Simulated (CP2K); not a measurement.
**PM6 run of C2H5FOSi (SMILES C=C[SiH](O)F)**

What is the energy change on altering one bond length of C2H5FOSi at PM6? 

The results are computed with CP2K 2026.2.

2 further runs of the same task are left out: 2 set aside as unsound or not needed.

**1. The structure to begin with**

The species is C2H5FOSi (10 atoms), meant as a singlet with charge 0. As SMILES, `C=C[SiH](O)F`. The shape is that of a GFN2-xTB optimisation. This is one conformer, not always the lowest.

Bond lengths: C1–C2 1.325 Å, C2–Si3 1.880 Å, Si3–O4 1.616 Å, Si3–F5 1.618 Å, C1–H6 1.079 Å, C1–H7 1.079 Å, C2–H8 1.083 Å, Si3–H9 1.446 Å, O4–H10 0.954 Å. Some angles: C1–C2–Si3 124.8°, C2–Si3–O4 114.4°, C2–Si3–F5 105.3°, O4–Si3–F5 107.8°, C1–C2–H8 118.1°, Si3–C2–H8 117.1°, C2–C1–H6 121.6°, C2–C1–H7 122.7°, C2–Si3–H9 117.3°, O4–Si3–H9 104.0°.

**2. The energy at PM6**

mol.inp

```
&global
   project_name mol
   run_type ENERGY
   print_level MEDIUM
&end global

&force_eval
   method QS
   &dft
      charge 0
      multiplicity 1
      &qs
         method PM6
         eps_default 1.0E-10
         &se
            &coulomb
               cutoff [angstrom] 50
               rc_range [angstrom] 0
            &end coulomb
            &exchange
               cutoff [angstrom] 50
               rc_range [angstrom] 0
            &end exchange
         &end se
      &end qs
      &poisson
         periodic NONE
         poisson_solver ANALYTIC
      &end poisson
      # SCF settings
      &scf
         scf_guess ATOMIC
         eps_scf 1.0E-06
         max_scf 150
         added_mos 4
         &diagonalization
            algorithm STANDARD
         &end diagonalization
         &mixing
            method DIRECT_P_MIXING
            alpha 0.4
         &end mixing
      &end scf
      &print
         &moments
            periodic F
            reference COM
            max_moment 1
         &end moments
         &mo ON
            energies T
            occupation_numbers T
            ndigits 6
            &each
               qs_scf 0
            &end each
            add_last NUMERIC
         &end mo
         &hirshfeld OFF
         &end hirshfeld
      &end print
   &end dft
   # atoms, cell and kinds
   &subsys
      # vacuum box
      &cell
         abc [angstrom] 11.9 11 11.6
         periodic NONE
      &end cell
      &coord
         C     -1.194410     0.476130     1.124380
         C     -0.651600     0.719570    -0.059640
         Si     0.567830    -0.412930    -0.933300
         O      1.414770    -1.371620     0.053930
         F      1.610080     0.576040    -1.677770
         H     -0.955360    -0.415500     1.682350
         H     -1.897050     1.148720     1.592430
         H     -0.937230     1.628490    -0.575570
         H      0.037720    -1.318020    -1.928400
         H      2.005260    -1.030890     0.721590
      &end coord
      &topology
         &center_coordinates
         &end center_coordinates
      &end topology
   &end subsys
&end force_eval
```

Command:

```sh
OMP_NUM_THREADS=1 cp2k.psmp -i mol.inp > mol.out 2>&1
```

What it wrote:

```text
CP2K| version string:                                       CP2K version 2026.2
[...]
 GLOBAL| Method name                                                        CP2K
[...]
 GLOBAL| Run type                                                         ENERGY
[...]
                             - Atoms:                                         10
[...]
                             - Spherical basis functions:                     30
[...]
 Number of electrons:                                                         30
[...]
     1 P_Mix/Diag. 0.40E+00    0.0     0.71275720       -35.4853220780 -3.55E+01
[...]
    17 DIIS/Diag.  0.66E-07    0.0     0.00000011       -42.3116733951 -8.34E-12
  *** SCF run converged in    17 steps ***
  Core-core repulsion energy [eV]:                           1974.42945224042251
  Core Hamiltonian energy [eV]:                             -1916.88025555460990
  Two-electron integral energy [eV]:                        -2417.81676610590057
  Electronic energy [eV]:                                   -3125.78863860756019
  Total energy [eV]:                                        -1151.35918636713768
  Atomic reference energy [eV]:                              1144.57088900309463
  Heat of formation [kcal/mol]:                              -156.54186846345334
[...]
 SE_DIPOLE| Moment [Debye]          0.58933100      -0.18969339      -2.10435146
 SE_DIPOLE| Derivative [a.u.]       0.00000000       0.00000000       0.00000000
 ENERGY| Total FORCE_EVAL ( QS ) energy [hartree]            -42.311673395093791
[...]
```

Run time: 0.28 s. Hardware: 1 thread of Arm Neoverse V1, shared host.

**3. The distorted shape at the same level**

molecule.inp

```
&GLOBAL
    PROJECT molecule
    RUN_TYPE ENERGY
    PRINT_LEVEL MEDIUM
&END GLOBAL

&FORCE_EVAL
    METHOD Quickstep
    &DFT
        # Quickstep
        &QS
            METHOD PM6
            EPS_DEFAULT 1.0E-10
            &SE
                &COULOMB
                    CUTOFF [angstrom] 50
                    RC_RANGE [angstrom] 0
                &END COULOMB
                &EXCHANGE
                    CUTOFF [angstrom] 50
                    RC_RANGE [angstrom] 0
                &END EXCHANGE
            &END SE
        &END QS
        &POISSON
            PERIODIC NONE
            POISSON_SOLVER ANALYTIC
        &END POISSON
        # SCF settings
        &SCF
            SCF_GUESS ATOMIC
            EPS_SCF 1.0E-06
            MAX_SCF 150
            ADDED_MOS 4
            &DIAGONALIZATION
                ALGORITHM STANDARD
            &END DIAGONALIZATION
            &MIXING
                METHOD DIRECT_P_MIXING
                ALPHA 0.4
            &END MIXING
        &END SCF
        # extra output
        &PRINT
            &MOMENTS
                PERIODIC F
                REFERENCE COM
                MAX_MOMENT 1
            &END MOMENTS
            &MO ON
                ENERGIES T
                OCCUPATION_NUMBERS T
                NDIGITS 6
                &EACH
                    QS_SCF 0
                &END EACH
                ADD_LAST NUMERIC
            &END MO
            &HIRSHFELD OFF
            &END HIRSHFELD
        &END PRINT
    &END DFT
    &SUBSYS
        # box in angstrom
        &CELL
            ABC 12.7 12 11.6
            PERIODIC NONE
        &END CELL
        &COORD
            C     -2.041335     1.434803     0.137167
            C     -1.498525     1.678243    -1.046853
            Si    -0.279095     0.545743    -1.920513
            O      1.414770    -1.371620     0.053930
            F      0.763155     1.534713    -2.664983
            H     -1.802285     0.543173     0.695137
            H     -2.743975     2.107393     0.605217
            H     -1.784155     2.587163    -1.562783
            H     -0.809205    -0.359347    -2.915613
            H      2.005260    -1.030890     0.721590
        &END COORD
        &TOPOLOGY
            &CENTER_COORDINATES
            &END CENTER_COORDINATES
        &END TOPOLOGY
    &END SUBSYS
&END FORCE_EVAL
```

Command:

```sh
OMP_NUM_THREADS=1 cp2k.psmp -i molecule.inp > molecule.out 2>&1
```

What it wrote:

```text
CP2K| version string:                                       CP2K version 2026.2
[...]
 GLOBAL| Method name                                                        CP2K
[...]
 GLOBAL| Run type                                                         ENERGY
[...]
                             - Atoms:                                         10
[...]
                             - Spherical basis functions:                     30
[...]
 Number of electrons:                                                         30
[...]
     1 P_Mix/Diag. 0.40E+00    0.0     0.79925365       -35.8391041232 -3.58E+01
[...]
    18 DIIS/Diag.  0.17E-06    0.0     0.00000048       -42.1018021900 -3.68E-12
  *** SCF run converged in    18 steps ***
  Core-core repulsion energy [eV]:                           1747.72828563913595
  Core Hamiltonian energy [eV]:                             -1925.52020493657847
  Two-electron integral energy [eV]:                        -1935.71276229323439
  Electronic energy [eV]:                                   -2893.37658608319543
  Total energy [eV]:                                        -1145.64830044405949
  Atomic reference energy [eV]:                              1144.57088900309463
  Heat of formation [kcal/mol]:                               -24.84570003752850
[...]
 SE_DIPOLE| Moment [Debye]          5.96185801      -5.38134416       2.90003414
 SE_DIPOLE| Derivative [a.u.]       0.00000000       0.00000000       0.00000000
 ENERGY| Total FORCE_EVAL ( QS ) energy [hartree]            -42.101802189969391
[...]
```

Run time: 0.28 s. Hardware: 1 thread of Arm Neoverse V1, shared host.

**4. Results**

At PM6:

| quantity | value |
| --- | --- |
| first shape: total energy | -42.31167 Eh |
| first shape: dipole moment | 2.19 D |
| first shape: HOMO energy | -10.48 eV |
| first shape: LUMO energy | -0.02 eV |
| first shape: HOMO–LUMO gap | 10.46 eV |
| first shape: heat of formation | -156.5 kcal/mol |
| distorted shape: total energy | -42.10180 Eh |
| distorted shape: dipole moment | 8.54 D |
| distorted shape: HOMO energy | -7.90 eV |
| distorted shape: LUMO energy | -1.96 eV |
| distorted shape: HOMO–LUMO gap | 5.94 eV |
| distorted shape: heat of formation | -24.8 kcal/mol |
| energy change with the Si3–O4 bond stretched from 1.616 to 3.232 Å | 5.711 eV |

In words: One bond (distorted shape) is far stretched, which a spin-restricted single reference describes badly. With the Si3–O4 bond stretched from 1.616 to 3.232 Å the energy rises by 5.71 eV (132 kcal/mol). The first shape isn't relaxed at this level, so the change isn't measured from a minimum. A restricted reference can't describe the breaking bond well at this length.
